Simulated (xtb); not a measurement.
# Sn2H4O2 (cyclo-(H2SnO)2) at GFN0-xTB, part 2 of 2

xtb 6.7.1. Earlier steps stand in the parts before.

**3. The triplet**

xcontrol

```
$chrg 0
$spin 2
$end
```

struc.xyz

```xyz
8

Sn    -0.44057000     0.52905000    -1.30934000
H     -0.02561000     2.07292000    -1.78399000
H     -1.36540000    -0.40615000    -2.33465000
O      1.10513000    -0.47198000    -0.56348000
Sn     0.43992000    -0.52869000     1.30975000
H      1.36614000     0.40592000     2.33444000
H      0.02612000    -2.07329000     1.78318000
O     -1.10573000     0.47222000     0.56410000
```

Run with:

```
xtb struc.xyz --grad -I xcontrol --gfn 0 -P 1 > xtb.out 2> xtb.err
```

Output:

```text
* xtb version 6.7.1
   ID    Z sym.   atoms
    1   50 Sn     1, 5
    2    1 H      2, 3, 6, 7
    3    8 O      4, 8

           -------------------------------------------------
          |                Calculation Setup                |
           -------------------------------------------------

          program call               : xtb struc.xyz --grad -I xcontrol --gfn 0 -P 1
          coordinate file            : struc.xyz
          omp threads                :                     1

           -------------------------------------------------
          |                 G F N 0 - x T B                 |
           -------------------------------------------------

      * Hamiltonian:
        H0-scaling (s, p, d)           2.000000    2.486800    2.270000
        zeta-weighting                 1.000000
      * Dispersion:
        s8                             2.850000
        a1                             0.800000
        a2                             4.600000
        s9                             0.000000
      * Repulsion:
        kExp                           1.500000
        rExp                           1.000000
      * Coulomb:
        alpha                          0.000000
        third order                    atomic
        anisotropic                    false
      * Polar bond correction:
        rad-shift                      0.053700
        strength                      -0.012900
        en-exp                         3.484700
        en-scale                       0.509700

          ...................................................
          :                      SETUP                      :
          :.................................................:
          :  # basis functions                  36          :
          :  # atomic orbitals                  34          :
          :  # shells                           18          :
          :  # electrons                        24          :
          :  electronic temp.          300.0000000     K    :
          :  accuracy                    1.0000000          :
          :  -> integral cutoff          0.2500000E+02      :
          :  -> integral neglect         0.1000000E-07      :
          ...................................................
  Checking positiv definite overlap ...  done.

         #    Occupation            Energy/Eh            Energy/eV
      -------------------------------------------------------------
         1        2.0000           -0.8415496             -22.8997
       ...           ...                  ...                  ...
         7        2.0000           -0.4848479             -13.1934
         8        2.0000           -0.4778090             -13.0018
         9        2.0000           -0.4689856             -12.7617
        10        1.9951           -0.4363295             -11.8731
        11        1.9605           -0.4343047             -11.8180
        12        1.0444           -0.4283582             -11.6562
        13        1.0000           -0.2396715              -6.5218 (HOMO)
        14                         -0.2062717              -5.6129 (LUMO)
        15                         -0.2029068              -5.5214
        16                         -0.1958483              -5.3293
        17                         -0.1578600              -4.2956
        18                         -0.1495244              -4.0688
       ...                                ...                  ...
        34                          1.6088706              43.7796
      -------------------------------------------------------------
                  HL-Gap            0.0333999 Eh            0.9089 eV
             Fermi-level            0.0000000 Eh            0.0000 eV

 EHT (total)                   0 d,  0 h,  0 min,  0.005 sec
 EHT setup                      ...        0 min,  0.000 sec (  1.778%)
 Coordination number            ...        0 min,  0.000 sec (  0.947%)
 EEQ model density              ...        0 min,  0.000 sec (  0.900%)
 D4 Dispersion                  ...        0 min,  0.000 sec (  2.735%)
 Integral evaluation            ...        0 min,  0.002 sec ( 32.044%)
 Cholesky factorization         ...        0 min,  0.000 sec (  1.172%)
 Zeroth order Hamiltonian       ...        0 min,  0.001 sec ( 11.023%)
 Gradient calculation           ...        0 min,  0.002 sec ( 45.471%)

         :::::::::::::::::::::::::::::::::::::::::::::::::::::
         ::                     SUMMARY                     ::
         :::::::::::::::::::::::::::::::::::::::::::::::::::::
         :: total energy             -13.238679426171 Eh    ::
         :: gradient norm              0.086355866894 Eh/a0 ::
         :: HOMO-LUMO gap              0.908856369339 eV    ::
         ::.................................................::
         :: H0 energy                -13.179603427039 Eh    ::
         :: repulsion energy           0.036685662000 Eh    ::
         :: electrostat energy        -0.093737374695 Eh    ::
         :: -> Gsolv                   0.000000000000 Eh    ::
         ::    -> Gsasa                0.000000000000 Eh    ::
         ::    -> Gshift               0.000000000000 Eh    ::
         :: dispersion energy         -0.002024286437 Eh    ::
         :: short-range corr.          0.000000000000 Eh    ::
         :: add. restraining           0.000000000000 Eh    ::
         :: total charge              -0.000000000000 e     ::
         :::::::::::::::::::::::::::::::::::::::::::::::::::::

           -------------------------------------------------
          |                Property Printout                |
           -------------------------------------------------

    * Orbital Energies and Occupations

         #    Occupation            Energy/Eh            Energy/eV
      -------------------------------------------------------------
         1        2.0000           -0.8415496             -22.8997
         2        2.0000           -0.7910638             -21.5259
         3        2.0000           -0.6567112             -17.8700
         4        2.0000           -0.6180733             -16.8186
         5        2.0000           -0.5297307             -14.4147
         6        2.0000           -0.5163384             -14.0503
         7        2.0000           -0.4848479             -13.1934
         8        2.0000           -0.4778090             -13.0018
         9        2.0000           -0.4689856             -12.7617
        10        1.9951           -0.4363295             -11.8731
        11        1.9605           -0.4343047             -11.8180
        12        1.0444           -0.4283582             -11.6562
        13        1.0000           -0.2396715              -6.5218 (HOMO)
        14                         -0.2062717              -5.6129 (LUMO)
        15                         -0.2029068              -5.5214
        16                         -0.1958483              -5.3293
        17                         -0.1578600              -4.2956
        18                         -0.1495244              -4.0688
        19                         -0.1114844              -3.0336
        20                         -0.1083791              -2.9491
        21                         -0.1043357              -2.8391
        22                         -0.0708063              -1.9267
        23                         -0.0529401              -1.4406
        24                         -0.0522335              -1.4213
       ...                                ...                  ...
        34                          1.6088706              43.7796
      -------------------------------------------------------------
                  HL-Gap            0.0333999 Eh            0.9089 eV
             Fermi-level            0.0000000 Eh            0.0000 eV

     #   Z          covCN         q      C6AA      α(0)
     1  50 Sn       4.285     0.647   301.240    31.636
     2   1 H        0.933    -0.066     4.494     3.314
     3   1 H        0.933    -0.066     4.493     3.314
     4   8 O        1.538    -0.516    23.165     6.505
     5  50 Sn       4.285     0.647   301.237    31.636
     6   1 H        0.933    -0.066     4.493     3.314
     7   1 H        0.933    -0.066     4.493     3.314
     8   8 O        1.538    -0.516    23.166     6.505

 Mol. C6AA /au·bohr⁶  :       2754.626691
 Mol. C8AA /au·bohr⁸  :     211483.619208
 Mol. α(0) /au        :         89.539016

Wiberg/Mayer (AO) data.
largest (>0.10) Wiberg bond orders for each atom

 ---------------------------------------------------------------------------
     #   Z sym  total        # sym  WBO       # sym  WBO       # sym  WBO
 ---------------------------------------------------------------------------
     1  50 Sn   3.086 --     4 O    0.758     8 O    0.756     3 H    0.745
                             2 H    0.745
     2   1 H    1.012 --     1 Sn   0.745
     3   1 H    1.012 --     1 Sn   0.745
     4   8 O    2.079 --     1 Sn   0.758     5 Sn   0.757     8 O    0.265
     5  50 Sn   3.086 --     8 O    0.757     4 O    0.757     7 H    0.745
                             6 H    0.745
     6   1 H    1.012 --     5 Sn   0.745
     7   1 H    1.012 --     5 Sn   0.745
     8   8 O    2.078 --     5 Sn   0.757     1 Sn   0.756     4 O    0.265
 ---------------------------------------------------------------------------

Topologies differ in total number of bonds
Writing topology from bond orders to xtbtopo.mol

 dipole moment from electron density (au)
     X       Y       Z
   0.0048  -0.0019  -0.0025  total (Debye):    0.015

           -------------------------------------------------
          | TOTAL ENERGY              -13.238679426171 Eh   |
          | GRADIENT NORM               0.086355866894 Eh/α |
          | HOMO-LUMO GAP               0.908856369339 eV   |
           -------------------------------------------------

------------------------------------------------------------------------
------------------------------------------------------------------------
 total:
 * wall-time:     0 d,  0 h,  0 min,  0.025 sec
 *  cpu-time:     0 d,  0 h,  0 min,  0.025 sec
 * ratio c/w:     1.000 speedup
 SCF:
 * wall-time:     0 d,  0 h,  0 min,  0.005 sec
 *  cpu-time:     0 d,  0 h,  0 min,  0.005 sec
 * ratio c/w:     1.000 speedup
```

Standard error:

```text
normal termination of xtb
```

Wall time 0.058 s (1 thread of Intel Xeon Platinum 8259CL at 2.50GHz (Skylake/Cascade Lake), shared host).

**4. Outcome**

The summary covers parts 1 to 2.

Level: GFN0-xTB.

```
                                        quantity         value
                           singlet: total energy  -13.42728 Eh
                          singlet: dipole moment        0.01 D
                            singlet: HOMO energy     -11.66 eV
                            singlet: LUMO energy      -6.52 eV
                          singlet: HOMO–LUMO gap       5.13 eV
                      singlet: dispersion energy  -5.31 kJ/mol
               singlet: largest force on an atom    0.213 eV/Å
         singlet: mean polarisability (D4 model)    89.5 bohr³
                           triplet: total energy  -13.23868 Eh
                          triplet: dipole moment        0.01 D
            triplet: HOMO energy (partly filled)      -6.52 eV
                            triplet: LUMO energy      -5.61 eV
                      triplet: dispersion energy  -5.31 kJ/mol
               triplet: largest force on an atom    1.905 eV/Å
         triplet: mean polarisability (D4 model)    89.5 bohr³
vertical energy of the triplet above the singlet      5.132 eV
```

In words: The method runs without spin polarisation, so open shells lack the exchange term that lowers high spin: such gaps come out too high and can have the wrong sign. At this shape the triplet lies 5.13 eV (495 kJ/mol) above the singlet.
